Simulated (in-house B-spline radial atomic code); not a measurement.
**Mc⁷⁴⁺: excited configurations in jj coupling**

How much energy does it take to promote electrons of Mc⁷⁴⁺ to other shells? Each configuration is solved by itself and compared with the reference.

Method: Dirac-Hartree-Fock, average of configuration, Fermi nucleus, basis-set limit. Code: in-house B-spline radial atomic code version 1.

### 1 The system

```
element       : moscovium (Z = 115)
charge        : +74
electrons     : 41
configuration : 1s2 2s2 2p6 3s2 3p6 3d10 4s2 4p6 4d-4 4d+1
Hamiltonian   : Dirac-Coulomb
nucleus       : Fermi, rms radius 6.104 fm
```

In configurations, a minus sign after the shell means j = l − 1/2 and a plus sign j = l + 1/2; the count of electrons follows.

The configuration is taken from the isoelectronic series, and need not be the lowest at this charge.

Settings, as recorded:

```ini
Z = 115
electrons = 41.0
configuration = 1s2 2s2 2p6 3s2 3p6 3d10 4s2 4p6 4d-4 4d+1
hamiltonian = dirac
method = hf
spin_polarised = False
nucleus = fermi
rms_radius = 6.103572572549927
mass_number = 290
atomic_mass = 290.196235
speed_of_light = 137.035999084
```

This reference run was done before. Its total energy is -45951.328128 hartree, and its levels are (the highest eight at most):

```
orbital  occupation  energy (eV)  <r> (bohr)
  3p3/2           4     -12663.3      0.1162
  3d3/2           4     -11897.6     0.09883
  3d5/2           6     -11359.4      0.1052
  4s1/2           2     -7610.58      0.2056
  4p1/2           2     -7379.56      0.1998
  4p3/2           4     -6277.61      0.2344
  4d3/2           4     -5937.75      0.2217
  4d5/2           1     -5750.65      0.2302
```

### 2 Configuration 1s2 2s2 2p6 3s2 3p6 3d-3 3d+6 4s2 4p6 4d-3 4d+2 6s1

Settings: those of step 1 with these lines changed.

```diff
@@ -2,3 +2,3 @@
 electrons = 41.0
-configuration = 1s2 2s2 2p6 3s2 3p6 3d10 4s2 4p6 4d-4 4d+1
+configuration = 1s2 2s2 2p6 3s2 3p6 3d-3 3d+6 4s2 4p6 4d-3 4d+2 6s1
 hamiltonian = dirac
```

From the run's result record (rounded, not every field):

```text
{
  "status": "converged",
  "iterations": 17,
  "energy [hartree]": {"total": -45612.1846061, "kinetic": 69513.2361189, "nuclear": -121771.119496, "coulomb": 7136.04645754, "exact_exchange": -490.347686684},
  "breit [hartree]": {"gaunt": 93.33305, "retardation": -9.043182, "frequency_dependence": -2.866503},
  "qed [hartree]": {"uehling": -38.0181, "wichmann_kroll": 2.432426},
  "recoil [hartree]": 0.0427778,
  "orbitals [hartree, bohr; first row names the columns]": [
    ["name", "occ", "eps", "<r>"],
    ["1s1/2", 2.0, -7794.2335, 0.0093172],
    ["2s1/2", 2.0, -1760.9562, 0.038123],
    ["2p1/2", 2.0, -1722.4166, 0.029302],
    ["2p3/2", 4.0, -1256.6235, 0.043173],
    ["3s1/2", 2.0, -606.58184, 0.10041],
    ["3p1/2", 2.0, -587.81709, 0.092454],
    ["3p3/2", 4.0, -470.68912, 0.11573],
    ["3d3/2", 3.0, -416.69147, 0.091262],
    ["3d5/2", 6.0, -423.40303, 0.10471],
    ["4s1/2", 2.0, -282.79318, 0.20444],
    ["4p1/2", 2.0, -274.04298, 0.19863],
    ["4p3/2", 4.0, -233.49485, 0.23284],
    ["4d3/2", 3.0, -247.5485, 0.22701],
    ["4d5/2", 2.0, -214.1263, 0.2283],
    ["6s1/2", 1.0, -104.18235, 0.54092]
  ],
  "sum_r [bohr^k]": {"-1": 1060.06, "1": 5.492883, "2": 1.276615},
  "energy_minus_base [hartree]": 339.143522
}
```

It took 0.84 s on 1 thread, shared host.

energy_minus_base is the energy less that of the reference run.

### 3 1s2 2s2 2p6 3s2 3p6 3d10 4s2 4p6 4d+4 6s1

Settings: those of step 2 with these lines changed.

```diff
@@ -2,3 +2,3 @@
 electrons = 41.0
-configuration = 1s2 2s2 2p6 3s2 3p6 3d-3 3d+6 4s2 4p6 4d-3 4d+2 6s1
+configuration = 1s2 2s2 2p6 3s2 3p6 3d10 4s2 4p6 4d+4 6s1
 hamiltonian = dirac
```

From the record:

```text
{
  "status": "converged",
  "iterations": 8,
  "energy [hartree]": {"total": -45816.9457142, "kinetic": 69699.8813265, "nuclear": -122264.322799, "coulomb": 7250.30311771, "exact_exchange": -502.807359329},
  "breit [hartree]": {"gaunt": 93.83625, "retardation": -9.102835, "frequency_dependence": -2.874334},
  "qed [hartree]": {"uehling": -38.00385, "wichmann_kroll": 2.431518},
  "recoil [hartree]": 0.04274589,
  "orbitals [hartree, bohr; first row names the columns]": [
    ["name", "occ", "eps", "<r>"],
    ["1s1/2", 2.0, -7789.8262, 0.0093172],
    ["2s1/2", 2.0, -1756.5892, 0.03813],
    ["2p1/2", 2.0, -1717.9448, 0.029308],
    ["2p3/2", 4.0, -1252.4042, 0.043192],
    ["3s1/2", 2.0, -603.84073, 0.10059],
    ["3p1/2", 2.0, -585.23893, 0.092651],
    ["3p3/2", 4.0, -468.29768, 0.11607],
    ["3d3/2", 4.0, -439.73312, 0.098874],
    ["3d5/2", 6.0, -420.67757, 0.10507],
    ["4s1/2", 2.0, -281.71968, 0.20503],
    ["4p1/2", 2.0, -272.05796, 0.1992],
    ["4p3/2", 4.0, -232.97063, 0.23349],
    ["4d5/2", 4.0, -213.32933, 0.22919],
    ["6s1/2", 1.0, -104.0097, 0.54176]
  ],
  "sum_r [bohr^k]": {"-1": 1064.349, "1": 5.403912, "2": 1.247591},
  "energy_minus_base [hartree]": 134.382413
}
```

Run time: 0.43 s. Hardware: 1 thread, shared host.

### 4 1s2 2s2 2p6 3s2 3p6 3d10 4s2 4p-2 4p+3 4d-2 4d+3 4f-1

Settings: those of step 3 with these lines changed.

```diff
@@ -2,3 +2,3 @@
 electrons = 41.0
-configuration = 1s2 2s2 2p6 3s2 3p6 3d10 4s2 4p6 4d+4 6s1
+configuration = 1s2 2s2 2p6 3s2 3p6 3d10 4s2 4p-2 4p+3 4d-2 4d+3 4f-1
 hamiltonian = dirac
```

From the record:

```text
{
  "status": "converged",
  "iterations": 8,
  "energy [hartree]": {"total": -45903.8640333, "kinetic": 69759.3681972, "nuclear": -122523.751903, "coulomb": 7360.03118261, "exact_exchange": -499.511510563},
  "breit [hartree]": {"gaunt": 93.82395, "retardation": -9.079442, "frequency_dependence": -2.814127},
  "qed [hartree]": {"uehling": -37.94621, "wichmann_kroll": 2.428043},
  "recoil [hartree]": 0.04254187,
  "orbitals [hartree, bohr; first row names the columns]": [
    ["name", "occ", "eps", "<r>"],
    ["1s1/2", 2.0, -7787.0702, 0.0093169],
    ["2s1/2", 2.0, -1753.3127, 0.038129],
    ["2p1/2", 2.0, -1714.9787, 0.029307],
    ["2p3/2", 4.0, -1248.9789, 0.043193],
    ["3s1/2", 2.0, -600.6027, 0.10066],
    ["3p1/2", 2.0, -582.17441, 0.092698],
    ["3p3/2", 4.0, -465.11674, 0.11628],
    ["3d3/2", 4.0, -436.94186, 0.098976],
    ["3d5/2", 6.0, -417.38127, 0.10519],
    ["4s1/2", 2.0, -279.25956, 0.20557],
    ["4p1/2", 2.0, -270.43785, 0.19981],
    ["4p3/2", 3.0, -230.85859, 0.2343],
    ["4d3/2", 2.0, -218.13432, 0.22161],
    ["4d5/2", 3.0, -211.07628, 0.2303],
    ["4f5/2", 1.0, -197.16167, 0.20425]
  ],
  "sum_r [bohr^k]": {"-1": 1066.602, "1": 5.057176, "2": 0.9619525},
  "energy_minus_base [hartree]": 47.4640944
}
```

Wall time 0.5 s (1 thread, shared host).

### 5 Run with 1s2 2s2 2p6 3s2 3p6 3d10 4s2 4p6 4d+4 6g+1

Settings: those of step 4 with these lines changed.

```diff
@@ -2,3 +2,3 @@
 electrons = 41.0
-configuration = 1s2 2s2 2p6 3s2 3p6 3d10 4s2 4p-2 4p+3 4d-2 4d+3 4f-1
+configuration = 1s2 2s2 2p6 3s2 3p6 3d10 4s2 4p6 4d+4 6g+1
 hamiltonian = dirac
```

From the record:

```text
{
  "status": "converged",
  "iterations": 8,
  "energy [hartree]": {"total": -45793.059741, "kinetic": 69638.2770582, "nuclear": -122172.880918, "coulomb": 7243.96603668, "exact_exchange": -502.421917431},
  "breit [hartree]": {"gaunt": 93.71744, "retardation": -9.086261, "frequency_dependence": -2.876386},
  "qed [hartree]": {"uehling": -37.95287, "wichmann_kroll": 2.428618},
  "recoil [hartree]": 0.04274467,
  "orbitals [hartree, bohr; first row names the columns]": [
    ["name", "occ", "eps", "<r>"],
    ["1s1/2", 2.0, -7790.2813, 0.0093171],
    ["2s1/2", 2.0, -1756.8585, 0.03813],
    ["2p1/2", 2.0, -1718.2766, 0.029306],
    ["2p3/2", 4.0, -1252.6738, 0.043189],
    ["3s1/2", 2.0, -603.95015, 0.10059],
    ["3p1/2", 2.0, -585.38673, 0.092638],
    ["3p3/2", 4.0, -468.40632, 0.11605],
    ["3d3/2", 4.0, -439.86898, 0.098853],
    ["3d5/2", 6.0, -420.80615, 0.10505],
    ["4s1/2", 2.0, -281.7346, 0.20506],
    ["4p1/2", 2.0, -272.09683, 0.19919],
    ["4p3/2", 4.0, -233.01289, 0.23348],
    ["4d5/2", 4.0, -213.38452, 0.22917],
    ["6g9/2", 1.0, -80.123022, 0.56561]
  ],
  "sum_r [bohr^k]": {"-1": 1063.552, "1": 5.427306, "2": 1.280685},
  "energy_minus_base [hartree]": 158.268387
}
```

Run time: 0.48 s. Hardware: 1 thread, shared host.

### 6 Configuration 1s2 2s2 2p6 3s2 3p6 3d-4 3d+5 4s2 4p6 4d-3 4d+2 8g-1

Settings: those of step 5 with these lines changed.

```diff
@@ -2,3 +2,3 @@
 electrons = 41.0
-configuration = 1s2 2s2 2p6 3s2 3p6 3d10 4s2 4p6 4d+4 6g+1
+configuration = 1s2 2s2 2p6 3s2 3p6 3d-4 3d+5 4s2 4p6 4d-3 4d+2 8g-1
 hamiltonian = dirac
```

From the record:

```text
{
  "status": "converged",
  "iterations": 8,
  "energy [hartree]": {"total": -45572.238366, "kinetic": 69476.2101099, "nuclear": -121662.500518, "coulomb": 7104.82013792, "exact_exchange": -490.768096301},
  "breit [hartree]": {"gaunt": 93.50377, "retardation": -9.031525, "frequency_dependence": -2.854971},
  "qed [hartree]": {"uehling": -37.96465, "wichmann_kroll": 2.429385},
  "recoil [hartree]": 0.04265924,
  "orbitals [hartree, bohr; first row names the columns]": [
    ["name", "occ", "eps", "<r>"],
    ["1s1/2", 2.0, -7794.8223, 0.0093172],
    ["2s1/2", 2.0, -1761.5188, 0.038126],
    ["2p1/2", 2.0, -1723.2282, 0.029311],
    ["2p3/2", 4.0, -1257.0089, 0.043171],
    ["3s1/2", 2.0, -607.40427, 0.10043],
    ["3p1/2", 2.0, -589.30941, 0.092453],
    ["3p3/2", 4.0, -471.31152, 0.11577],
    ["3d3/2", 4.0, -444.03598, 0.098507],
    ["3d5/2", 5.0, -424.18831, 0.1047],
    ["4s1/2", 2.0, -283.64422, 0.20446],
    ["4p1/2", 2.0, -274.98169, 0.19858],
    ["4p3/2", 4.0, -234.3316, 0.2328],
    ["4d3/2", 3.0, -221.94197, 0.21973],
    ["4d5/2", 2.0, -214.90693, 0.22838],
    ["8g7/2", 1.0, -45.034959, 1.1129]
  ],
  "sum_r [bohr^k]": {"-1": 1059.114, "1": 6.058729, "2": 2.350249},
  "energy_minus_base [hartree]": 379.089762
}
```

It took 0.56 s on 1 thread, shared host.

### 7 Run with 1s2 2s2 2p6 3s2 3p6 3d10 4s2 4p6 4d-2 4d+3

Settings: those of step 6 with these lines changed.

```diff
@@ -2,3 +2,3 @@
 electrons = 41.0
-configuration = 1s2 2s2 2p6 3s2 3p6 3d-4 3d+5 4s2 4p6 4d-3 4d+2 8g-1
+configuration = 1s2 2s2 2p6 3s2 3p6 3d10 4s2 4p6 4d-2 4d+3
 hamiltonian = dirac
```

From the record:

```text
{
  "status": "converged",
  "iterations": 8,
  "energy [hartree]": {"total": -45937.8331824, "kinetic": 69810.2507022, "nuclear": -122597.610726, "coulomb": 7354.20265503, "exact_exchange": -504.675813253},
  "breit [hartree]": {"gaunt": 94.10297, "retardation": -9.130536, "frequency_dependence": -2.868624},
  "qed [hartree]": {"uehling": -37.94452, "wichmann_kroll": 2.428099},
  "recoil [hartree]": 0.04269122,
  "orbitals [hartree, bohr; first row names the columns]": [
    ["name", "occ", "eps", "<r>"],
    ["1s1/2", 2.0, -7786.5239, 0.0093171],
    ["2s1/2", 2.0, -1753.2926, 0.038135],
    ["2p1/2", 2.0, -1714.7713, 0.029314],
    ["2p3/2", 4.0, -1249.0732, 0.0432],
    ["3s1/2", 2.0, -601.09727, 0.10066],
    ["3p1/2", 2.0, -582.53409, 0.092703],
    ["3p3/2", 4.0, -465.66789, 0.11616],
    ["3d3/2", 4.0, -437.2412, 0.098951],
    ["3d5/2", 6.0, -417.88618, 0.1052],
    ["4s1/2", 2.0, -279.83348, 0.20552],
    ["4p1/2", 2.0, -270.71284, 0.19973],
    ["4p3/2", 4.0, -231.11449, 0.23423],
    ["4d3/2", 2.0, -218.26573, 0.2215],
    ["4d5/2", 3.0, -211.51331, 0.23007]
  ],
  "sum_r [bohr^k]": {"-1": 1067.245, "1": 5.085326, "2": 0.9763836},
  "energy_minus_base [hartree]": 13.4949452
}
```

It took 0.42 s on 1 thread, shared host.

Radial density 4πr²n(r) and radial functions P(r) = rR(r):

```csv
r (bohr),4πr²n,4p3/2,4d5/2
0.000879,78.10,0.0133,0.0001
0.00126,108.1,0.0249,0.0002
0.00180,142.9,0.0461,0.0006
0.00259,179.0,0.0850,0.0016
0.00371,206.9,0.1526,0.0044
0.00531,216.4,0.2653,0.0117
0.00761,203.0,0.4421,0.0302
0.0109,181.1,0.6883,0.0753
0.0156,182.8,0.9644,0.1774
0.0224,217.6,1.1350,0.3900
0.0321,229.5,0.9317,0.7623
0.0460,192.1,0.1103,1.2563
0.0660,200.6,-1.0892,1.5646
0.0946,211.8,-1.5019,1.0585
0.136,117.0,-0.0043,-0.5854
0.194,90.22,2.0887,-2.1874
0.278,52.41,2.1699,-2.0672
0.399,5.591,0.7547,-0.7613
0.572,0.06005,0.0760,-0.0891
0.820,2.718e-05,0.0014,-0.0021
```

Clear maxima of the radial density (full grid of the record): 0.0053, 0.027, 0.079 bohr.

X-ray form factor of the spherical density:

```csv
sinθ/λ (1/Å),f (electrons)
0,41.000
0.1,40.928
0.2,40.714
0.3,40.361
0.4,39.875
0.6,38.541
0.8,36.798
1,34.755
1.4,30.224
1.8,25.779
2.5,19.627
4,12.809
6,7.800
```

### 8 1s2 2s2 2p6 3s2 3p6 3d10 4s2 4p6 4d+5

Settings: those of step 7 with these lines changed.

```diff
@@ -2,3 +2,3 @@
 electrons = 41.0
-configuration = 1s2 2s2 2p6 3s2 3p6 3d10 4s2 4p6 4d-2 4d+3
+configuration = 1s2 2s2 2p6 3s2 3p6 3d10 4s2 4p6 4d+5
 hamiltonian = dirac
```

From the record:

```text
{
  "status": "converged",
  "iterations": 8,
  "energy [hartree]": {"total": -45924.586072, "kinetic": 69768.7454158, "nuclear": -122531.234273, "coulomb": 7346.6712472, "exact_exchange": -508.768461708},
  "breit [hartree]": {"gaunt": 93.95389, "retardation": -9.130549, "frequency_dependence": -2.879084},
  "qed [hartree]": {"uehling": -37.94634, "wichmann_kroll": 2.428204},
  "recoil [hartree]": 0.0426771,
  "orbitals [hartree, bohr; first row names the columns]": [
    ["name", "occ", "eps", "<r>"],
    ["1s1/2", 2.0, -7787.1126, 0.0093171],
    ["2s1/2", 2.0, -1753.7666, 0.038133],
    ["2p1/2", 2.0, -1715.1184, 0.029308],
    ["2p3/2", 4.0, -1249.6544, 0.043197],
    ["3s1/2", 2.0, -601.38215, 0.10064],
    ["3p1/2", 2.0, -582.74373, 0.092698],
    ["3p3/2", 4.0, -465.96691, 0.11616],
    ["3d3/2", 4.0, -437.25346, 0.09896],
    ["3d5/2", 6.0, -418.32073, 0.10516],
    ["4s1/2", 2.0, -279.98222, 0.20547],
    ["4p1/2", 2.0, -270.23039, 0.19962],
    ["4p3/2", 4.0, -231.53029, 0.23406],
    ["4d5/2", 5.0, -211.69333, 0.22994]
  ],
  "sum_r [bohr^k]": {"-1": 1066.667, "1": 5.100588, "2": 0.9840299},
  "energy_minus_base [hartree]": 26.7420557
}
```

Run time: 0.36 s. Hardware: 1 thread, shared host.

### 9 Energies above the reference

| net move | configuration | energy above the reference (eV) | largest <r> (bohr) |
| --- | --- | --- | --- |
| 2×4d3/2 → 2×4d5/2 | 1s2 2s2 2p6 3s2 3p6 3d10 4s2 4p6 4d-2 4d+3 | 367.22 | 0.234 |
| 4×4d3/2 → 4×4d5/2 | 1s2 2s2 2p6 3s2 3p6 3d10 4s2 4p6 4d+5 | 727.69 | 0.234 |
| 2×4d3/2, 4p3/2 → 2×4d5/2, 4f5/2 | 1s2 2s2 2p6 3s2 3p6 3d10 4s2 4p-2 4p+3 4d-2 4d+3 4f-1 | 1291.56 | 0.234 |
| 4×4d3/2 → 3×4d5/2, 6s | 1s2 2s2 2p6 3s2 3p6 3d10 4s2 4p6 4d+4 6s1 | 3656.73 | 0.542 |
| 4×4d3/2 → 3×4d5/2, 6g9/2 | 1s2 2s2 2p6 3s2 3p6 3d10 4s2 4p6 4d+4 6g+1 | 4306.70 | 0.566 |
| 3d3/2, 4d3/2 → 4d5/2, 6s | 1s2 2s2 2p6 3s2 3p6 3d-3 3d+6 4s2 4p6 4d-3 4d+2 6s1 | 9228.57 | 0.541 |
| 3d5/2, 4d3/2 → 4d5/2, 8g7/2 | 1s2 2s2 2p6 3s2 3p6 3d-4 3d+5 4s2 4p6 4d-3 4d+2 8g-1 | 10315.6 | 1.11 |

The lowest of them is 2×4d3/2 → 2×4d5/2 at 367.22 eV and the highest 3d5/2, 4d3/2 → 4d5/2, 8g7/2 at 10315.6 eV. 2 of them lie more than 2 % above the ionisation threshold that Koopmans' theorem gives (5750.65 eV), where such states can decay by emitting an electron. Two partly filled shells share a symmetry and can mix in the average, which may lower the energy, for: 3d3/2, 4d3/2 → 4d5/2, 6s; 3d5/2, 4d3/2 → 4d5/2, 8g7/2. These are averages over configurations, without correlation, not spectroscopic levels.
